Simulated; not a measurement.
# CaSi2N2: what a guessed cell relaxes into, part 2 of 2

Where does this trial cell of CaSi2N2 go when cell and atoms are let free?

DFT PBE, scalar-relativistic, plane waves, PAW.

**5. Spin check on a coarse mesh**

input.yaml

```yaml
crystal:
  lattice:
    - [-2.9100241418, 2.9100241418, 3.4176594704]
    - [2.9100241418, -2.9100241418, 3.4176594704]
    - [2.9100241418, 2.9100241418, -3.4176594704]
  atoms:
    - { symbol: Ca, position: [0.5, 0.5, 0.0] }
    - { symbol: Si, position: [0.5, 0.0, 0.5] }
    - { symbol: Si, position: [0.0, 0.5, 0.5] }
    - { symbol: "N", position: [0.75, 0.25, 0.5], spin: 1.0 }
    - { symbol: "N", position: [0.25, 0.75, 0.5], spin: 1.0 }
basis:
  ecutwfc: 420
kpoints:
  mp_grid: { grid: [4, 4, 4] }
hamiltonian:
  xc: pbe
scf:
  occupations: { method: gaussian, width: 0.1 }
  lower_state_search: "off"
output:
  forces: true
  stress: true
  eigenvalues: true
  populations: true
magnetization:
  spin_polarized: true
```

Started as:

```
dft run input.yaml --threads 1 --pin off --max-ram 2560MiB --backend cpu --events-out ev --progress --plain --runs-dir out
```

The log of the run, shortened:

```text
[...]
SCF converged after 18 iterations
Magnetization: -0.0000 μB (14.0000 up, 14.0000 down)
Absolute magnetization: 0.0000 μB (∫|ρ↑−ρ↓|, with the PAW one-centre terms)
Spin contamination: 0.0000 ħ² per cell (⟨S²⟩ above its minimum at these occupations)
[...]
--- Löwdin populations: 5 sites ---
  site symbol       q [e]    m [muB]
     0     Ca      8.3862     0.0000
     1     Si      3.6540    -0.0000
     2     Si      3.6540    -0.0000
     3      N      5.8543    -0.0000
     4      N      5.8543    -0.0000
  spilling = 0.021328 (of n_electrons = 28.000000)
```

Run time: 16 s. Hardware: 1 thread of Intel Xeon at 2.50GHz (Skylake/Cascade Lake), shared host; peak memory 0.4 GiB.

Site by site:

```
atom  Löwdin electrons
 Ca1              8.39
 Si2              3.65
 Si3              3.65
  N4              5.85
  N5              5.85
```

The Löwdin counts miss 0.60 of the 28 electrons, which the atomic orbitals do not span, so they are no charges.

The same cell is solved with trial moments on N. The largest site moment that stays is 0.00 μB and the cell's total 0.00 μB. The workflow keeps spin only above 0.25 μB on a site, so the next run goes without spin.

**6. Full relaxation**

The end of the coarse run is made exact in the group found at a tolerance of 0.06 Å and reduced to its primitive cell.

input.yaml

```yaml
crystal:
  lattice:
    - [-2.9100241418, 2.9100241418, 3.4176594704]
    - [2.9100241418, -2.9100241418, 3.4176594704]
    - [2.9100241418, 2.9100241418, -3.4176594704]
  atoms:
    - { symbol: Ca, position: [0.5, 0.5, 0.0] }
    - { symbol: Si, position: [0.5, 0.0, 0.5] }
    - { symbol: Si, position: [0.0, 0.5, 0.5] }
    - { symbol: "N", position: [0.75, 0.25, 0.5] }
    - { symbol: "N", position: [0.25, 0.75, 0.5] }
basis:
  ecutwfc: 420
kpoints:
  mp_grid: { grid: [10, 10, 10] }
hamiltonian:
  xc: pbe
scf:
  occupations: { method: gaussian, width: 0.1 }
output:
  forces: true
  stress: true
  eigenvalues: true
relax:
  adjacent_minimum: "off"
  f_tol: 0.01
  max_steps: 80
  cell: { stress_tol: 0.05 }
```

Started as:

```
dft run input.yaml --threads 1 --pin off --max-ram 2560MiB --backend cpu --events-out ev --progress --plain --runs-dir out
```

The log of the run:

```text
Warning: RAYON_NUM_THREADS=1 ignored (pool sized by the plan → 1); use --threads N
[... 10 set-up lines as earlier in the session ...]
Crystal: 5 atoms, lattice volume = 115.766 Å³
Basis set: ecut = 420 eV, 2259 PW (Γ), exchange–correlation on 72×72×72 points (8 copies of the dense FFT grid, shifted against one another)
Bands: 19, of which v1, the nominal top of the filled ones, is band 14 counted from 1 (13 counted from 0)
[... 1 set-up line as earlier in the session ...]
Space group: I4/mmm (ITA 139), of the structure as read, at distance tolerance 4.9e-5 Å
k-points: 102 of 1000
[... 10 set-up lines as earlier in the session ...]
SCF iter   1: F=—  HF=-3854.520270 eV  |F-HF|=—  |Δ(HF+E_count)|=         —  Δρ=9.55e-3  dr2=1.18e-1  ethr=1.77e-3  ⟨swp⟩=6.9  Hψ=11893  notcnv=0
preconditioner: auto → LDOS  [metal: Δε(μ)=0.052 eV  Ē_g=6.268 eV  σ=0.100 eV  W_gap=0.28  n_scr=14 (ndim 8)  ℏωp=13.8 eV  f_vac=0.062  D(μ)=2.00/eV (n_scr^D=12)  β→1.0]
SCF iter   2: F=—  HF=-3854.505903 eV  |F-HF|=—  |Δ(HF+E_count)|=   1.44e-2  Δρ=3.59e-3  dr2=1.36e-2  ethr=4.20e-4  ⟨swp⟩=2.1  Hψ=3954  notcnv=0  defer=61
SCF iter   3: F=—  HF=-3854.504524 eV  |F-HF|=—  |Δ(HF+E_count)|=   1.38e-3  Δρ=5.64e-4  dr2=4.29e-4  ethr=4.85e-5  ⟨swp⟩=2.0  Hψ=2745  notcnv=0  defer=61
SCF iter   4: F=—  HF=-3854.504573 eV  |F-HF|=—  |Δ(HF+E_count)|=   4.87e-5  Δρ=1.02e-4  dr2=1.24e-5  ethr=1.53e-6  ⟨swp⟩=2.1  Hψ=2588  notcnv=0  defer=61
SCF iter   5: F=—  HF=-3854.504543 eV  |F-HF|=—  |Δ(HF+E_count)|=   2.92e-5  Δρ=1.81e-5  dr2=3.62e-7  ethr=4.44e-8  ⟨swp⟩=2.1  Hψ=3225  notcnv=0  defer=61
SCF iter   6: F=-3854.504544 eV  HF=-3854.504544 eV  |F-HF|=7.12e-9  |Δ(HF+E_count)|=   4.20e-7  Δρ=4.03e-6  dr2=2.26e-8  ethr=3.57e-10  ⟨swp⟩=9.0  Hψ=10695  notcnv=0
SCF 1 converged in 6 iterations: F = -3854.504544 eV  dr2 = 2.26e-8
relax step   1: F+E_penalty+E_count = -3854.50454380 eV  Δ(F+E_penalty+E_count) = +0.000e0 eV  max|allowed force component| = 1.561e-18 eV/Å  Δτ_max = 0.0000 Å  P = -0.022 GPa  Ω = 115.766 Å³  (6 SCF iters, dr2 threshold 1.00e-7 eV, accepted)
Crystal: 5 atoms, lattice volume = 115.371 Å³
[... 2 set-up lines as earlier in the session ...]
iter 1 solved again at ethr=2.59e-7 eV; its pass at ethr=3.10e-3 eV (dr2=7.25e-5 eV) is discarded
SCF iter   1: F=—  HF=-3854.505165 eV  |F-HF|=—  |Δ(HF+E_count)|=         —  Δρ=1.67e-4  dr2=7.23e-5  ethr=2.59e-7  ⟨swp⟩=2.3  Hψ=11380  notcnv=0
preconditioner: auto → LDOS  [metal: Δε(μ)=0.034 eV  Ē_g=6.149 eV  σ=0.100 eV  W_gap=0.19  n_scr=14 (ndim 8)  ℏωp=13.8 eV  f_vac=0.058  D(μ)=2.11/eV (n_scr^D=12)  β→1.0]
SCF iter   2: F=—  HF=-3854.505106 eV  |F-HF|=—  |Δ(HF+E_count)|=   5.87e-5  Δρ=5.82e-5  dr2=2.83e-6  ethr=2.58e-7  ⟨swp⟩=2.7  Hψ=3158  notcnv=0
SCF iter   3: F=—  HF=-3854.505108 eV  |F-HF|=—  |Δ(HF+E_count)|=   1.40e-6  Δρ=1.93e-5  dr2=5.36e-7  ethr=1.01e-8  ⟨swp⟩=2.7  Hψ=3408  notcnv=0
SCF iter   4: F=-3854.505108 eV  HF=-3854.505108 eV  |F-HF|=8.69e-9  |Δ(HF+E_count)|=   7.63e-8  Δρ=4.25e-6  dr2=1.84e-8  ethr=2.61e-10  ⟨swp⟩=3.8  Hψ=9502  notcnv=0
SCF 2 converged in 4 iterations: F = -3854.505108 eV  dr2 = 1.84e-8
relax step   2: F+E_penalty+E_count = -3854.50510769 eV  Δ(F+E_penalty+E_count) = -5.639e-4 eV  max|allowed force component| = 7.806e-19 eV/Å  Δτ_max = 0.0000 Å  P = +0.043 GPa  Ω = 115.371 Å³  energy of the carried Pulay correction = +3.974e-4 eV  (4 SCF iters, dr2 threshold 7.31e-8 eV, accepted)
Crystal: 5 atoms, lattice volume = 115.398 Å³
iter 1 solved again at ethr=1.87e-8 eV; its pass at ethr=3.10e-3 eV (dr2=5.23e-6 eV) is discarded
SCF iter   1: F=—  HF=-3854.505135 eV  |F-HF|=—  |Δ(HF+E_count)|=         —  Δρ=6.49e-5  dr2=5.42e-6  ethr=1.87e-8  ⟨swp⟩=2.5  Hψ=11107  notcnv=0
preconditioner: auto → LDOS  [metal: Δε(μ)=0.035 eV  Ē_g=6.151 eV  σ=0.100 eV  W_gap=0.19  n_scr=14 (ndim 8)  ℏωp=13.8 eV  f_vac=0.059  D(μ)=2.11/eV (n_scr^D=12)  β→1.0]
SCF iter   2: F=—  HF=-3854.505097 eV  |F-HF|=—  |Δ(HF+E_count)|=   3.83e-5  Δρ=2.32e-5  dr2=5.20e-7  ethr=1.87e-8  ⟨swp⟩=2.0  Hψ=2953  notcnv=0
SCF iter   3: F=-3854.505096 eV  HF=-3854.505096 eV  |F-HF|=9.06e-9  |Δ(HF+E_count)|=   7.34e-8  Δρ=3.28e-6  dr2=1.37e-8  ethr=1.27e-10  ⟨swp⟩=3.5  Hψ=8205  notcnv=0
SCF 3 converged in 3 iterations: F = -3854.505096 eV  dr2 = 1.37e-8
relax step   3: F+E_penalty+E_count = -3854.50509648 eV  Δ(F+E_penalty+E_count) = +1.121e-5 eV  max|allowed force component| = 1.475e-18 eV/Å  Δτ_max = 0.0000 Å  P = +0.018 GPa  Ω = 115.398 Å³  energy of the carried Pulay correction = +3.743e-4 eV  (3 SCF iters, dr2 threshold 3.54e-8 eV, accepted)
Initial wavefunctions: pseudopotential atomic-orbital guess (no wavefunctions were taken with the density)
iter 1 solved again at ethr=1.03e-7 eV; its pass at ethr=3.10e-3 eV (dr2=2.89e-5 eV) is discarded
SCF iter   1: F=—  HF=-3854.504753 eV  |F-HF|=—  |Δ(HF+E_count)|=         —  Δρ=1.27e-5  dr2=5.47e-8  ethr=1.03e-7  ⟨swp⟩=3.2  Hψ=17794  notcnv=0
SCF iter   2: F=—  HF=-3854.504715 eV  |F-HF|=—  |Δ(HF+E_count)|=   3.74e-5  Δρ=4.27e-6  dr2=1.77e-8  ethr=1.95e-10  ⟨swp⟩=2.1  Hψ=3393  notcnv=0
SCF iter   3: F=—  HF=-3854.504715 eV  |F-HF|=—  |Δ(HF+E_count)|=   3.20e-9  Δρ=5.31e-7  dr2=2.57e-10  ethr=6.33e-11  ⟨swp⟩=2.0  Hψ=2665  notcnv=0
SCF iter   4: F=-3854.504715 eV  HF=-3854.504715 eV  |F-HF|=1.82e-12  |Δ(HF+E_count)|=  2.55e-10  Δρ=1.07e-7  dr2=1.56e-11  ethr=1.00e-12  ⟨swp⟩=6.7  Hψ=9393  notcnv=0
SCF 4 converged in 4 iterations: F = -3854.504715 eV  dr2 = 1.56e-11
relax step   4: F+E_penalty+E_count = -3854.50471520 eV  Δ(F+E_penalty+E_count) = +3.813e-4 eV  max|allowed force component| = 4.337e-19 eV/Å  Δτ_max = 0.0000 Å  P = +0.012 GPa  Ω = 115.398 Å³  stress off target by 4.58e-2 GPa  SCF on the basis re-selected at this cell (its energy is not comparable with the rows above)  (4 SCF iters)
basis re-selected at this cell: Δ(F+E_penalty+E_count) = +3.813e-4 eV, ΔP = -0.005 GPa vs the last step (what re-selecting the basis moved, of the pressure what is left beyond the Pulay correction that the steps carried, after the strain that the cell walked since its last selection, with what the two solves' SCF thresholds leave and, on support functions, any second-order correction that the steps lacked; it is no measure of the basis error at this ecutwfc). This SCF's stress stands 4.58e-2 GPa from its target on what of the cell is left free (relax.cell.stress_tol is 5.00e-2 GPa) and its largest allowed force component is 4.34e-19 eV/Å (relax.f_tol is 1.00e-2 eV/Å): within both
SCF converged after 4 iterations
Free energy (F): -3854.504715 eV
Harris-Foulkes:  -3854.504715 eV  (|F-HF|=1.82e-12)
Internal energy: -3854.494166 eV  (E = F + TS)
E sigma→0 (E₀):  -3854.499441 eV
Entropy (-TS):   -0.010549 eV (-2.110 meV/atom)
Fermi energy:    4.283184 eV
--- Per-component energies (eV) ---
  E_band       = -231.698806
  E_kinetic    = 616.168105
  E_local      = -1671.751609  (includes V_loc(G=0)·N_el)
  E_nonlocal   = 207.505049
  E_hartree    = 568.154378
  E_xc         = -365.183387
  E_vxc        = -413.659046  (∫ρ·V_xc dr)
  E_paw        = -2137.011188  (= ΣΔE_a)
  E_vpaw       = -106.270286  (= ΣTr[D̂ρ^β])
  E_aug_tail   = 0.000185  (compensation charges beyond the density's cutoff)
  E_ewald      = -1072.375699
  E_smearing   = -0.010549  (= −TS)
  E_closure    = 0.000000  (closes the sum)
  Σ components = -3854.504715   (vs F -3854.504715, Δ=0.00e0)
--- Forces (eV/Å), atoms counted from 1 ---
  atom   1  Ca     0.00000000     0.00000000     0.00000000
  atom   2  Si     0.00000000     0.00000000     0.00000000
  atom   3  Si     0.00000000     0.00000000    -0.00000000
  atom   4  N     -0.00000000     0.00000000     0.00000000
  atom   5  N      0.00000000     0.00000000     0.00000000
  max |Σ_I F_I| component: 8.67e-19 eV/Å
--- Stress (GPa, compression-positive) ---
       -0.004422       0.000000       0.000000
        0.000000      -0.004422       0.000000
        0.000000       0.000000       0.045837
  P = ⅓ Tr σ = 0.0123 GPa (0.123 kbar)
--- Band table (eV; the first three rows and the last of 102) ---
  k-point 0: bands = ["-37.5090", "-18.5503", "-18.5163", "-18.5163", "-11.8769", "-10.9144", "-5.4156", "-2.3541", "0.4353", "0.4353", "0.8917", "0.9596", "0.9596", "3.7144", "3.7144", "5.6624", "5.9023", "6.4243", "7.7670"]
  k-point 1: bands = ["-37.5089", "-18.5504", "-18.5172", "-18.5166", "-11.8671", "-10.9189", "-5.4213", "-2.3521", "0.1557", "0.4259", "0.9588", "1.0174", "1.1407", "3.5875", "3.7848", "5.6928", "6.0013", "6.5259", "7.7051"]
  k-point 2: bands = ["-37.5089", "-18.5507", "-18.5196", "-18.5174", "-11.8414", "-10.9306", "-5.4361", "-2.3470", "-0.2586", "0.4001", "0.9567", "1.1758", "1.4891", "3.3050", "3.9820", "5.7725", "6.1996", "6.7616", "7.5310"]
  k-point 101: bands = ["-37.5088", "-18.5542", "-18.5184", "-18.5184", "-11.7391", "-10.9960", "-5.7329", "-2.2909", "-0.4741", "-0.4741", "1.5279", "1.5279", "2.4111", "4.4311", "5.5519", "5.5519", "6.3276", "6.6236", "7.4453"]
--- Relaxed structure (3 steps of the walk, 3 accepted, 1 SCFs on fresh bases) ---
  F+E_penalty+E_count = -3854.50471520 eV   max|allowed force component| = 4.337e-19 eV/Å   (the final SCF, on the basis selected at the relaxed cell)
  cell:  # Å, volume = 115.3983 Å³
    - [-2.9048606851334666, 2.9048606851334666, 3.418919307145706]
    - [2.9048606851334666, -2.9048606851334666, 3.418919307145706]
    - [2.9048606851334666, 2.9048606851334666, -3.418919307145706]
  atoms:
    - { symbol: Ca, position: [0.5, 0.5, 1.74826642246973e-36] }
    - { symbol: Si, position: [0.5, -2.223164006421375e-36, 0.5] }
    - { symbol: Si, position: [-7.131010369698183e-37, 0.5, 0.5] }
    - { symbol: N, position: [0.75, 0.25000000000000006, 0.5] }
    - { symbol: N, position: [0.25000000000000006, 0.75, 0.5] }
```

It took 1.7 min on 1 thread of Intel Xeon at 2.50GHz (Skylake/Cascade Lake), shared host; peak memory 0.53 GiB.

Relaxation path:

| step | E - E(step 1) (eV/cell) | largest force component (eV/Å) | pressure (GPa) | volume (Å³) |
| --- | --- | --- | --- | --- |
| 1 | 0.0000 | 0.0000 | -0.02 | 115.77 |
| 2 | -0.0006 | 0.0000 | 0.04 | 115.37 |
| 3 | -0.0006 | 0.0000 | 0.02 | 115.40 |
| 4 | -0.0002 | 0.0000 | 0.01 | 115.40 |

Step 1 is the start. Step 4 repeats the geometry before it on a plane-wave basis chosen anew for that cell, so its energy need not be comparable with the rows above.

Lengths and angles in the start's conventional setting:

|  | before | after | change |
| --- | --- | --- | --- |
| a (Å) | 5.820 | 5.810 | -0.2 % |
| b (Å) | 5.820 | 5.810 | -0.2 % |
| c (Å) | 6.835 | 6.838 | 0.0 % |
| volume (Å³/atom) | 23.15 | 23.08 | -0.3 % |
| shortest distance (Å) | 1.709 | 1.709 | 0.0 % |
| space group (0.01 Å) | I4/mmm | I4/mmm | same |

The run keeps the 16 symmetry operations of the start, so it could not have lowered the symmetry.

**7. Changing settings: scf.algorithm direct_min**

input.yaml

```yaml
crystal:
  lattice:
    - [-2.9048606851, 2.9048606851, 3.4189193071]
    - [2.9048606851, -2.9048606851, 3.4189193071]
    - [2.9048606851, 2.9048606851, -3.4189193071]
  atoms:
    - { symbol: Ca, position: [0.5, 0.5, 0.0] }
    - { symbol: Si, position: [0.5, 0.0, 0.5] }
    - { symbol: Si, position: [0.0, 0.5, 0.5] }
    - { symbol: "N", position: [0.75, 0.25, 0.5] }
    - { symbol: "N", position: [0.25, 0.75, 0.5] }
basis:
  ecutwfc: 420
kpoints:
  mp_grid: { grid: [10, 10, 10] }
hamiltonian:
  xc: pbe
scf:
  occupations: { method: gaussian, width: 0.1 }
  algorithm: direct_min
output:
  forces: true
  eigenvalues: true
  stress: true
```

Started as:

```
dft run input.yaml --threads 1 --pin off --max-ram 2560MiB --backend cpu --events-out ev --progress --plain --runs-dir out
```

The log of the run, shortened:

```text
Warning: RAYON_NUM_THREADS=1 ignored (pool sized by the plan → 1); use --threads N
[...]
[... 5 set-up lines as earlier in the session ...]
[...]
Crystal: 5 atoms, lattice volume = 115.398 Å³
[...]
  atom   5  N     -0.00000000    -0.00000000     0.00000000
[...]
--- Stress (GPa, compression-positive) ---
       -0.004321       0.000000      -0.000000
        0.000000      -0.004321       0.000000
       -0.000000       0.000000       0.045115
  P = ⅓ Tr σ = 0.0122 GPa (0.122 kbar)
--- Band table (eV; the first three rows and the last of 102) ---
  k-point 0: bands = ["-37.5088", "-18.5501", "-18.5162", "-18.5162", "-11.8770", "-10.9145", "-5.4157", "-2.3542", "0.4352", "0.4352", "0.8917", "0.9595", "0.9595", "3.7144", "3.7144", "5.6624", "5.9023", "6.4244", "7.7671"]
[...]
```

Run time: 1.7 min. Hardware: 1 thread of Intel Xeon at 2.50GHz (Skylake/Cascade Lake), shared host; peak memory 0.7 GiB.

```
    run     ending  energy change  pressure (GPa)  gap (eV)  force (eV/Å)  cycles     time
 step 6  converged              0             0.0      0.00          0.00       -  1.7 min
variant  converged   0.0 meV/atom             0.0      0.00          0.00       7  1.7 min
```

With the changed solver the energy agrees within 0.5 meV/atom.

**8. Summary of results**

The summary covers parts 1 to 2. Changes of volume or cell count from the first structure of part 1.

| quantity | value |
| --- | --- |
| symmetry at the end (tolerance 0.05 Å) | space group I4/mmm (No. 139) |
| conventional cell | a = 5.810 Å, b = 5.810 Å, c = 6.838 Å, α = 90.00°, β = 90.00°, γ = 90.00° |
| volume | 23.08 Å³/atom |
| energy over the elements (uncorrected; H, N, O, F and Cl as molecules) | +0.40 eV/atom |
| gap on the mesh | none (metal) |

**Reading.** The space group I4/mmm (No. 139) is kept, and the volume per atom grows by 54.3 % from the first guess. With a positive formation energy it can't be a ground state. No finished test with a distortion of lower symmetry is shown, so the end may be a saddle point. A spin-polarised run here lost its starting moments, which speaks against magnetism, though one start doesn't rule it out. Other magnetic orders were not searched.
